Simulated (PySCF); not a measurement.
# BeF2 (SMILES [F][Be][F]): levels of theory compared

Wanted: a comparison of 6 runs (B2PLYP/STO-3G, SVWN5/STO-3G, wB97X-V/STO-3G, CCSDTQ/STO-3G, CCSD(T)/STO-3G, UCCSD(T)/STO-3G) of BeF2. The job is set up through a Python script.

The calculation is run with PySCF 2.14.0.

2 further runs of the same task are left out: 2 set aside as unsound or not needed.

### 1 The structure to begin with

BeF2: 3 atoms, total charge 0, spin state singlet. As SMILES, `[F][Be][F]`. The Be1–F2 distance was set to 2.054 Å, away from the relaxed value.

Bond lengths: Be1–F3 1.369 Å.

### 2 The energy at B2PLYP/STO-3G (run 1)

input.py

```python
from pyscf import gto, dft, mp

molecule = gto.M(
    atom='Be 0.003210 0.007300 -0.684684; F -0.015000 -0.019520 1.368760; F 0.023930 0.030090 -2.053004',
    verbose=3,
    basis='sto-3g',
    max_memory=1860,
)

mf = dft.RKS(molecule, xc='0.53*HF + 0.47*B88, 0.73*LYP')
mf.grids.level = 5
mf.conv_tol = 1e-10
mf.kernel()
if not mf.converged:
    mf = mf.newton().run(mf.mo_coeff, mf.mo_occ)

pt = mp.MP2(mf, frozen=2).run()
energy = mf.e_tot + 0.27 * pt.e_corr
print('PT2 part  %.8f' % (0.27 * pt.e_corr))
print('Final energy', energy)
```

Launch:

```
$ OMP_NUM_THREADS=1 python input.py
```

The program printed:

```text
converged SCF energy = -211.071962311287
E(RMP2) = -211.222212036504  E_corr = -0.150249725216976
E(SCS-RMP2) = -211.225654216602  E_corr = -0.153691905314371
PT2 part  -0.04056743
Final energy -211.11252973709597
```

It took 2 s on 1 thread of Arm Neoverse V1, shared host; peak memory 0.18 GiB.

### 3 A single-point energy at SVWN5/STO-3G (run 2)

start.xyz

```xyz
3
BeF2
Be     0.003210     0.007300    -0.684684
F     -0.015000    -0.019520     1.368760
F      0.023930     0.030090    -2.053004
```

calc.py

```python
from pyscf import gto, dft

molecule = gto.Mole()
molecule.atom = 'start.xyz'
molecule.verbose = 4
molecule.basis = 'sto-3g'
molecule.max_memory = 1860
molecule.build()

calc0 = dft.RKS(molecule, xc='svwn')
calc0.grids.level = 5
calc0.conv_tol = 1e-10
calc0.kernel()
if not calc0.converged:
    calc0 = calc0.newton().run(calc0.mo_coeff, calc0.mo_occ)

etot = calc0.e_tot
print('E = %.10f Eh' % etot)
```

Launch:

```
$ OMP_NUM_THREADS=1 python calc.py
```

The program printed:

```text
PySCF version 2.14.0

[... 79 lines left out ...]
converged SCF energy = -209.852060898009
E = -209.8520608980 Eh
```

Run time: 1.8 s. Hardware: 1 thread of Arm Neoverse V1, shared host; peak memory 0.13 GiB.

Runs 3 to 4 aren't shown in full; the table further down has their settings and results.

### 4 The energy at CCSD(T)/STO-3G (run 5)

calc.py

```python
from pyscf import gto, scf, cc

molecule = gto.Mole()
molecule.atom = [
    ('Be', (0.003210, 0.007300, -0.684684)),
    ('F', (-0.015000, -0.019520, 1.368760)),
    ('F', (0.023930, 0.030090, -2.053004)),
]
molecule.verbose = 4
molecule.basis = 'sto-3g'
molecule.max_memory = 1860
molecule.build()

mf = scf.RHF(molecule)
mf.conv_tol = 1e-10
mf.kernel()
if not mf.converged:
    mf = mf.newton().run(mf.mo_coeff, mf.mo_occ)

mycc = cc.CCSD(mf, frozen=2)
mycc.kernel()
e_t = mycc.ccsd_t()
e_final = mycc.e_tot + e_t
print('E = %.10f Eh' % e_final)
```

Launch:

```
$ OMP_NUM_THREADS=1 python calc.py
```

The program printed:

```text
PySCF version 2.14.0

[... 57 lines left out ...]
converged SCF energy = -210.49348583325
[... 12 lines left out ...]
Init t2, MP2 energy = -210.586241153893  E_corr(MP2) -0.0927553206432816
[... 16 lines left out ...]
CCSD converged
[... 2 lines left out ...]
E = -210.6246064858 Eh
```

Run time: 0.78 s. Hardware: 1 thread of Arm Neoverse V1, shared host; peak memory 0.1 GiB.

### 5 The energy at UCCSD(T)/STO-3G (run 6)

job.py

```python
from pyscf import gto, cc

mol = gto.M(
    atom='''
Be     0.006066     0.013795    -1.293865
F     -0.028346    -0.036887     2.586582
F      0.045221     0.056862    -3.879615
''',
    charge=0,
    basis='sto-3g',
    verbose=3,
    spin=0,
    max_memory=1860,
    unit='bohr',
)

hf = mol.UHF()
hf.conv_tol = 1e-10
hf.kernel()
if not hf.converged:
    hf = hf.newton().run(hf.mo_coeff, hf.mo_occ)
for _ in range(3):
    mo, _, stable, _ = hf.stability(return_status=True)
    if stable:
        break
    hf.kernel(hf.make_rdm1(mo, hf.mo_occ))

mycc = cc.CCSD(hf, frozen=2)
mycc.kernel()
e_t = mycc.ccsd_t()
etot = mycc.e_tot + e_t
print('E = %.10f Eh' % etot)
```

Launch:

```
$ OMP_NUM_THREADS=1 python job.py
```

The program printed:

```text
converged SCF energy = -210.493485806918  <S^2> = 1.1571188e-11  2S+1 = 1
<class 'pyscf.scf.uhf.UHF'> wavefunction has an internal instability
converged SCF energy = -210.515047638163  <S^2> = 0.56222557  2S+1 = 1.8024712
<class 'pyscf.scf.uhf.UHF'> wavefunction is stable in the internal stability analysis
E(UCCSD) = -210.614974230009  E_corr = -0.09992659184618367
UCCSD(T) correction = -0.00971353521863019
E = -210.6246877652 Eh
```

Run time: 1.2 s. Hardware: 1 thread of Arm Neoverse V1, shared host; peak memory 0.12 GiB.

### 6 All runs side by side

```tsv
run	level	frozen core orbitals	nlc grid	energy (Eh)	dipole moment (D) of the reference	HOMO energy (eV)	LUMO energy (eV)	wall time
1	B2PLYP/STO-3G	2	–	-211.112530	1.34	-6.77	3.30	2 s
2	SVWN5/STO-3G	–	–	-209.852061	1.12	-2.43	0.51	1.8 s
3	wB97X-V/STO-3G	–	1	-211.297970	1.38	-6.78	4.21	12 s
4	CCSDTQ/STO-3G	2	–	-210.626901	1.26	-9.28	6.03	32 s
5	CCSD(T)/STO-3G	2	–	-210.624606	1.26	-9.28	6.03	0.78 s
6	UCCSD(T)/STO-3G	2	–	-210.624688	0.27	-7.98	6.07	1.2 s
```

### 7 Outcome

| quantity | value |
| --- | --- |
| run 6: total energy | -210.62469 Eh |
| run 6: dipole moment (Hartree–Fock density) | 0.27 D |
| run 6: HOMO energy (Hartree–Fock orbitals) | -7.98 eV |
| run 6: LUMO energy (Hartree–Fock orbitals) | 6.07 eV |
| run 6: HOMO–LUMO gap (Hartree–Fock orbitals) | 14.05 eV |
| run 6: correlation energy (2 core orbitals frozen) | -109.6 mEh |
| run 6: (T) correction | -9.71 mEh |
| run 6: ⟨S²⟩ of the reference determinant | 0.562 |
| run 6: T1 diagnostic | 0.071 |

In words: Over runs 1, 2, 3 the dipole moment (its size) runs from 1.12 D (SVWN5/STO-3G) to 1.38 D (wB97X-V/STO-3G). Over runs 1, 2, 3 the HOMO–LUMO gap runs from 2.95 eV (SVWN5/STO-3G) to 10.98 eV (wB97X-V/STO-3G). Totals of different functionals can't be ranked against each other. In runs 1, 2, 3, 4, 5, 6 the basis is minimal, so the values are rough. Spin contamination of the reference: run 6 ⟨S²⟩ = 0.56. All runs together took 51 s, the longest 32 s.
